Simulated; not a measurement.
Task: energies of removing a hydrogen of CH3AlClFO, SMILES C[O][Al]([F])[Cl], with the program through its Python package. Give the script and its output. Settings (for the species named): B3LYP, def2-SVPD basis, multiplicity 1.

```json
{"atom": "C", "x (Å)": "-0.4880", "y (Å)": "-0.3722", "z (Å)": "1.0817"}
{"atom": "O", "x (Å)": "0.7570", "y (Å)": "0.0467", "z (Å)": "0.6868"}
{"atom": "Al", "x (Å)": "0.7845", "y (Å)": "0.3080", "z (Å)": "-1.1621"}
{"atom": "F", "x (Å)": "1.2816", "y (Å)": "-1.0619", "z (Å)": "-2.2421"}
{"atom": "Cl", "x (Å)": "0.3492", "y (Å)": "2.2843", "z (Å)": "-2.0167"}
{"atom": "H", "x (Å)": "-0.5507", "y (Å)": "-0.4599", "z (Å)": "2.1678"}
{"atom": "H", "x (Å)": "-0.8049", "y (Å)": "-1.2898", "z (Å)": "0.6035"}
{"atom": "H", "x (Å)": "-1.2366", "y (Å)": "0.4878", "z (Å)": "0.8253"}
```

Script `bde.py`:
```python
# -*- coding: utf-8 -*-
import dft as az


def total_energy(molecule, charge=0, unpaired=0):
    calc = (
        molecule.calculation()
        .basis(gaussian="def2-SVPD")
        .functional("b3lyp")
    )
    if charge:
        calc = calc.charge(charge)
    if unpaired:
        calc = calc.spin("collinear", total=unpaired)
    report = calc.run(threads=1).report
    if report["published_state_doubts"]:
        print("  doubts:", report["published_state_doubts"])
    return report["free_energy_ev"]

def without(molecule, index):
    rest = az.Crystal.molecule()
    for i, site in enumerate(molecule.cartesian_sites):
        if i != index:
            rest = rest.atom(site.symbol, site.position_ang)
    return rest


def main():
    geometry_ang = [
        ("C", [-0.488, -0.3722, 1.0817]),
        ("O", [0.757, 0.0467, 0.6868]),
        ("Al", [0.7845, 0.308, -1.1621]),
        ("F", [1.2816, -1.0619, -2.2421]),
        ("Cl", [0.3492, 2.2843, -2.0167]),
        ("H", [-0.5507, -0.4599, 2.1678]),
        ("H", [-0.8049, -1.2898, 0.6035]),
        ("H", [-1.2366, 0.4878, 0.8253]),
    ]
    mol = az.Crystal.molecule()
    for symbol, xyz in geometry_ang:
        mol = mol.atom(symbol, xyz)

    whole = total_energy(mol, 0)
    hydrogen = total_energy(az.Crystal.molecule().atom("H", (0, 0, 0)), 0, 1)
    print(f"E(molecule) = {whole:.5f} eV, E(H) = {hydrogen:.5f} eV")
    for index in [7]:
        radical = total_energy(without(mol, index), 0, 1)
        print(f"H{index}: homolysis {23.060548 * (radical + hydrogen - whole):.1f} kcal/mol")


if __name__ == "__main__":
    main()
```

```console
$ python bde.py
E(molecule) = -24964.60680 eV, E(H) = -13.63995 eV
H7: homolysis 97.4 kcal/mol
```

What to keep in mind:
- The settings weren't tested for convergence.
- The geometry is a force-field or estimated start, not a minimum of this method, and the basis set is short of its limit. All parts are taken at fixed geometry, without zero-point energy.
- b3lyp holds the VWN-RPA fit, as in Gaussian; the form of ORCA and Turbomole is b3lyp5.
- Run time: 17 s on 1 thread of Arm Neoverse V1 (shared host), peak memory 0.45 GiB.
